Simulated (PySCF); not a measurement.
# C5N5Ta (-2): ligand-field states, part 2 of 2

PySCF 2.14.0. Atoms count from 0. The steps go on from the part before.

## 5. Ligand-field states: state-averaged CASSCF (apical angle at 105°) in water

Job settings and geometry (Å):

```
{"job": {"kind": "lf", "basis": {"metal": "x2c-TZVPall", "ligand": "x2c-SVPall"}, "nevpt": true, "solvent": "water", "reuse": true}, "charge": -2, "metal": "Ta", "open_shell": "d2"}
Ta     0.000000     0.000000     0.000000
C      0.000000     0.000000     2.060000
N      0.000000     0.000000     3.225000
C      1.989807     0.000000    -0.533167
N      3.115111     0.000000    -0.834691
C     -1.989807     0.000000    -0.533167
N     -3.115111     0.000000    -0.834691
C      0.000000     1.989807    -0.533167
N      0.000000     3.115111    -0.834691
C     -0.000000    -1.989807    -0.533167
N     -0.000000    -3.115111    -0.834691
```

Method: state-averaged CASSCF of the metal d shell, SC-NEVPT2 on the averaged canonical orbitals, state-interaction spin-orbit coupling.

The log of the run:

```text
basis functions 221, electrons 140, active (2e, 5o)
start from the orbitals of the previous structure
stage 1: DIIS on the effective Fock matrix, level shift 0.30
cycle   1  E = -16048.5793953347  dE = -1.605e+04  max|g| = 1.077e+02
cycle   2  E = -16061.2935302457  dE = -1.271e+01  max|g| = 8.359e-01
cycle   3  E = -16061.5534529607  dE = -2.599e-01  max|g| = 3.435e-01
cycle   4  E = -16062.4350824365  dE = -8.816e-01  max|g| = 2.840e-01
cycle   5  E = -16062.5923811144  dE = -1.573e-01  max|g| = 1.463e-01
cycle   6  E = -16062.6554352689  dE = -6.305e-02  max|g| = 1.410e-01
cycle   7  E = -16062.6967436584  dE = -4.131e-02  max|g| = 1.231e-01
cycle   8  E = -16062.7977733044  dE = -1.010e-01  max|g| = 1.768e-01
cycle   9  E = -16062.8704280874  dE = -7.265e-02  max|g| = 3.267e-01
cycle  10  E = -16062.8820242540  dE = -1.160e-02  max|g| = 4.011e-01
...
cycle  38  E = -16063.4688069841  dE = -4.142e-05  max|g| = 9.312e-04
cycle  39  E = -16063.4688114680  dE = -4.484e-06  max|g| = 7.086e-04
cycle  40  E = -16063.4688130102  dE = -1.542e-06  max|g| = 5.340e-04
cycle  41  E = -16063.4688136095  dE = -5.993e-07  max|g| = 2.297e-04
cycle  42  E = -16063.4688142859  dE = -6.764e-07  max|g| = 2.776e-04
cycle  43  E = -16063.4688147580  dE = -4.720e-07  max|g| = 2.395e-04
cycle  44  E = -16063.4688149943  dE = -2.363e-07  max|g| = 1.003e-04
cycle  45  E = -16063.4688150772  dE = -8.289e-08  max|g| = 6.513e-05
cycle  46  E = -16063.4688151023  dE = -2.513e-08  max|g| = 3.648e-05
cycle  47  E = -16063.4688151104  dE = -8.091e-09  max|g| = 1.568e-05
cycle  48  E = -16063.4688151125  dE = -2.099e-09  max|g| = 5.689e-06
converged average energy = -16063.4688151125

 mult deg   label        CASSCF/cm-1   NEVPT2/cm-1
   3   2   3E                  0.0           0.0
   1   1   1A1              4795.0        2471.7
   1   2   1E               5322.7        3731.1
   3   1   3A2              3848.1        3807.0
   1   1   1B2              9057.6        7686.4
   1   1   1B1             10706.9        8944.5
   3   1   3B2              8662.8        9156.6
   1   1   1B2             12114.8       11499.3
   1   1   1A1             15978.1       12529.0
   3   2   3E              11287.3       12857.9
   1   2   1E              17081.2       16361.6
   1   1   1A1             34059.7       29419.8
   3   1   3A2             38293.7       37508.2
   1   1   1A2             38622.3       37605.0
   3   2   3E              42656.0       41003.6
   1   2   1E              43863.4       41107.2
   3   1   3B1             54855.7       49149.0
   1   1   1B1             57545.3       49673.8
   1   1   1A1            107759.7       77367.1

spin-orbit levels / cm-1
      0.00  x1  3E 0.99
     21.14  x1  3E 0.99
    622.62  x2  3E 0.91 1E 0.06 3A2 0.03
   1101.64  x1  3E 0.77 1A1 0.16 3A2 0.07
   1850.38  x1  3E 1.00
   3784.60  x1  1A1 0.73 3E 0.21 3A2 0.05
   4417.45  x2  3A2 0.46 1E 0.45 3E 0.09
   4744.95  x1  3A2 0.84 1A1 0.11 1A1 0.03
   5383.78  x2  3A2 0.50 1E 0.49
   8704.49  x1  1B2 0.99
   9953.99  x1  1B1 0.83 3B2 0.13
  10039.46  x1  3B2 0.83 1B1 0.15
  10067.61  x2  3B2 0.97
  12148.49  x1  1B2 0.88 3E 0.12
  12887.68  x1  3E 0.92 1A1 0.06
  12978.63  x1  3E 1.00
  13708.86  x2  3E 0.92 1E 0.06
  14020.67  x1  1A1 0.89 3E 0.07
  14908.04  x1  3E 0.96 3B2 0.03
  15112.00  x1  3E 0.87 1B2 0.12
  17627.32  x2  1E 0.93 3E 0.06
  30458.82  x1  1A1 1.00
  38324.47  x1  3A2 0.96 3E 0.04
  38326.42  x2  3A2 0.96
  38417.82  x1  1A2 0.96 3E 0.04
  41082.29  x1  3E 1.00
  41084.81  x1  3E 1.00
  41134.30  x2  3E 0.52 1E 0.47
  43033.99  x1  3E 0.96 3A2 0.04
  43037.48  x1  3E 0.96 1A2 0.04
```

Wall time 60 s (1 thread of Arm Neoverse V1, shared host); peak memory 0.66 GiB.

Warnings kept with the result: an active orbital is not mainly the metal shell.

An active orbital is only 2 % metal, under the run's own bar for a metal shell, so levels, ζ, ground spin and magnetism of this run may not be those of the metal's shell and are not read here.

## 6. Ligand-field states: state-averaged CASSCF (apical angle at 110°) in water

Job settings and geometry (Å):

```
{"job": {"kind": "lf", "basis": {"metal": "x2c-TZVPall", "ligand": "x2c-SVPall"}, "nevpt": true, "solvent": "water", "reuse": true}, "charge": -2, "metal": "Ta", "open_shell": "d2"}
Ta     0.000000     0.000000     0.000000
C      0.000000     0.000000     2.060000
N      0.000000     0.000000     3.225000
C      1.935767     0.000000    -0.704561
N      3.030509     0.000000    -1.103015
C     -1.935767     0.000000    -0.704561
N     -3.030509     0.000000    -1.103015
C      0.000000     1.935767    -0.704561
N      0.000000     3.030509    -1.103015
C     -0.000000    -1.935767    -0.704561
N     -0.000000    -3.030509    -1.103015
```

With the program's defaults for keys left out, this is: state-averaged CASSCF of the metal d shell, SC-NEVPT2 on the averaged canonical orbitals, state-interaction spin-orbit coupling.

The log of the run:

```text
basis functions 221, electrons 140, active (2e, 5o)
start from the orbitals of the previous structure
stage 1: DIIS on the effective Fock matrix, level shift 0.30
cycle   1  E = -16054.6220291836  dE = -1.605e+04  max|g| = 1.184e+02
cycle   2  E = -16061.7994913140  dE = -7.177e+00  max|g| = 8.748e-01
cycle   3  E = -16062.2914545604  dE = -4.920e-01  max|g| = 2.947e-01
cycle   4  E = -16062.4607850640  dE = -1.693e-01  max|g| = 3.294e-01
cycle   5  E = -16062.5918030422  dE = -1.310e-01  max|g| = 2.090e-01
cycle   6  E = -16062.6649040048  dE = -7.310e-02  max|g| = 1.738e-01
cycle   7  E = -16062.7538025013  dE = -8.890e-02  max|g| = 1.751e-01
cycle   8  E = -16062.8454754631  dE = -9.167e-02  max|g| = 1.806e-01
cycle   9  E = -16062.9004017766  dE = -5.493e-02  max|g| = 1.351e-01
cycle  10  E = -16062.9354391438  dE = -3.504e-02  max|g| = 1.061e-01
...
cycle  30  E = -16063.4709109090  dE = -8.496e-06  max|g| = 7.291e-04
cycle  31  E = -16063.4709130570  dE = -2.148e-06  max|g| = 3.563e-04
cycle  32  E = -16063.4709135495  dE = -4.925e-07  max|g| = 2.365e-04
cycle  33  E = -16063.4709139352  dE = -3.857e-07  max|g| = 2.132e-04
cycle  34  E = -16063.4709143379  dE = -4.027e-07  max|g| = 1.806e-04
cycle  35  E = -16063.4709145178  dE = -1.800e-07  max|g| = 1.243e-04
cycle  36  E = -16063.4709145933  dE = -7.549e-08  max|g| = 5.755e-05
cycle  37  E = -16063.4709146113  dE = -1.800e-08  max|g| = 3.484e-05
cycle  38  E = -16063.4709146170  dE = -5.663e-09  max|g| = 2.238e-05
cycle  39  E = -16063.4709146191  dE = -2.101e-09  max|g| = 1.068e-05
cycle  40  E = -16063.4709146198  dE = -6.894e-10  max|g| = 8.584e-06
converged average energy = -16063.4709146198

 mult deg   label        CASSCF/cm-1   NEVPT2/cm-1
   3   2   3E                  0.0           0.0
   1   1   1A1              3810.8         654.7
   1   2   1E               5052.5        3543.2
   3   1   3B2              6091.1        5872.9
   3   1   3A2              5791.6        5977.3
   1   1   1B2              9314.5        8605.8
   1   1   1B2             11799.3        9866.4
   1   1   1B1             12552.5       11051.7
   3   2   3E               9976.8       11366.0
   1   1   1A1             16497.8       14075.8
   1   2   1E              16003.0       14759.7
   1   1   1A1             28790.5       23885.7
   3   1   3A2             35336.1       35066.6
   1   1   1A2             35723.9       35201.9
   3   2   3E              42606.2       40765.7
   1   2   1E              43903.2       40841.6
   3   1   3B1             49997.8       45362.2
   1   1   1D              52723.7       46036.8
   1   1   1A1            103842.8       70080.9

spin-orbit levels / cm-1
      0.00  x1  3E 0.99
     16.68  x1  3E 0.99
    702.09  x2  3E 0.92 1E 0.07
    752.04  x1  1A1 0.53 3E 0.45
   2020.11  x1  3E 1.00
   2764.31  x1  3E 0.53 1A1 0.46
   4711.37  x2  1E 0.87 3E 0.08 3A2 0.03
   6729.58  x1  3A2 0.93 1A1 0.05
   6855.93  x1  3B2 0.98
   6889.97  x2  3B2 0.93 3A2 0.05
   7207.44  x2  3A2 0.90 1E 0.05 3B2 0.04
   9615.18  x1  1B2 0.97
  10719.79  x1  1B2 0.89 3E 0.09
  11454.22  x1  3E 0.99
  11459.07  x1  3E 1.00
  12082.56  x1  1B1 0.94 3E 0.06
  12226.49  x2  3E 0.92 1E 0.07
  13578.98  x1  3E 0.93 1B1 0.06
  13713.39  x1  3E 0.90 1B2 0.09
  15578.57  x1  1A1 0.95 3A2 0.04
  16121.65  x2  1E 0.93 3E 0.07
  25019.97  x1  1A1 1.00
  36019.35  x1  3A2 0.98
  36019.85  x2  3A2 0.98
  36152.75  x1  1A2 0.98
  40821.31  x1  3E 0.99
  40824.43  x1  3E 1.00
  40859.49  x2  3E 0.52 1E 0.48
  42900.30  x1  3E 0.98
  42902.26  x1  3E 0.98
```

Wall time 54 s (1 thread of Arm Neoverse V1, shared host); peak memory 0.66 GiB.

Warnings kept with the result: an active orbital is not mainly the metal shell.

An active orbital is only 1 % metal, under the run's own bar for a metal shell, so levels, ζ, ground spin and magnetism of this run may not be those of the metal's shell and are not read here.

## 7. Summary of results

The summary covers parts 1 to 2.

| quantity | value |
| --- | --- |
| ligand-field states | no level gives a usable value |

**Reading.** Steps 2, 3, 4, 5, 6 are set aside: its active space failed the test for the metal's shell.
